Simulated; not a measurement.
# HgSb3: candidate structures, part 2 of 4

Aim: relax 2 candidate structures of HgSb3 by the same steps and rank them by energy.

DFT PBE, scalar-relativistic, plane waves, PAW. The steps go on from the part before.

**4. Candidate B: anti-Li3N type (P6/mmm, No. 191)**

The structure is hexagonal, space group P6/mmm (No. 191). Conventional cell: a = 4.993 Å, b = 4.993 Å, c = 5.269 Å, α = 90.00°, β = 90.00°, γ = 120.00°. Hg (site symmetry 6/mmm) is surrounded by 8 Sb at 2.63 to 2.88 Å. Sb (site symmetry 6/mmm) has 2 Hg at 2.63 Å as nearest neighbours. Sb (site symmetry -6m2) has 3 Hg at 2.88 Å and 3 Sb at 2.88 Å as nearest neighbours.

```cif
data_structure
_symmetry_space_group_name_H-M 'P6/mmm'
_symmetry_Int_Tables_number 191
_cell_length_a 4.9925
_cell_length_b 4.9925
_cell_length_c 5.2691
_cell_angle_alpha 90.000
_cell_angle_beta 90.000
_cell_angle_gamma 120.000
_cell_volume 113.74
loop_
_atom_site_label
_atom_site_type_symbol
_atom_site_symmetry_multiplicity
_atom_site_Wyckoff_symbol
_atom_site_fract_x
_atom_site_fract_y
_atom_site_fract_z
_atom_site_occupancy
Hg1 Hg 1 a 0.00000 0.00000 0.00000 1
Sb1 Sb 1 b 0.00000 0.00000 0.50000 1
Sb2 Sb 2 c 0.33333 0.66667 0.00000 1
```

**5. Quick check of gap, pressure and forces (candidate B)**

The input, input.yaml:

```yaml
crystal:
  lattice:
    - [4.992547473, 0.0, 0.0]
    - [-2.4962737365, 4.3236729413, 0.0]
    - [0.0, 0.0, 5.2691157758]
  atoms:
    - { symbol: Hg, position: [0.0, 0.0, 0.0] }
    - { symbol: Sb, position: [0.0, 0.0, 0.5] }
    - { symbol: Sb, position: [0.3333333333, 0.6666666667, 0.0] }
    - { symbol: Sb, position: [0.6666666667, 0.3333333333, 0.0] }
basis:
  ecutwfc: 420
kpoints:
  mp_grid: { grid: [6, 6, 4] }
hamiltonian:
  xc: pbe
scf:
  occupations: { method: gaussian, width: 0.1 }
  lower_state_search: "off"
output:
  forces: true
  stress: true
  eigenvalues: true
```

The run is started by

```console
$ dft run input.yaml --threads 1 --pin off --max-ram 2560MiB --backend cpu --events-out ev --progress --plain --runs-dir out
```

The log of the run, shortened:

```text
Warning: RAYON_NUM_THREADS=1 ignored (pool sized by the plan → 1); use --threads N
[...]
Pseudopotentials: kind: paw
Pseudopotential: Hg, paw, valence charge 20, recommended cutoff 420 eV (normal), Hg.paw
Pseudopotential: Sb, paw, valence charge 15, recommended cutoff 420 eV (normal), Sb.paw
Functional definition: PBE
[...]
Crystal: 4 atoms, lattice volume = 113.740 Å³
[...]
--- Forces (eV/Å), atoms counted from 1 ---
  atom   1  Hg    -0.00000000     0.00000000     0.00000000
  atom   2  Sb     0.00000000    -0.00000000     0.00000000
  atom   3  Sb     0.00000000     0.00000000     0.00000000
  atom   4  Sb    -0.00000000    -0.00000000     0.00000000
[...]
--- Stress (GPa, compression-positive) ---
       19.300305      -0.000000      -0.000000
        0.000000      19.300305      -0.000000
       -0.000000      -0.000000      11.691152
  P = ⅓ Tr σ = 16.7639 GPa (167.639 kbar)
--- Band table (eV; the first three rows and the last of 21) ---
[...]
```

Run time: 5.5 s. Hardware: 1 thread of Arm Neoverse V1, shared host; peak memory 0.39 GiB.

The probe gives pressure 16.8 GPa, largest force 0.00 eV/Å, gap on this mesh none (metal). Stress or forces are large, so a loose relaxation on a coarse mesh comes first.

[end of part 2 of 4]
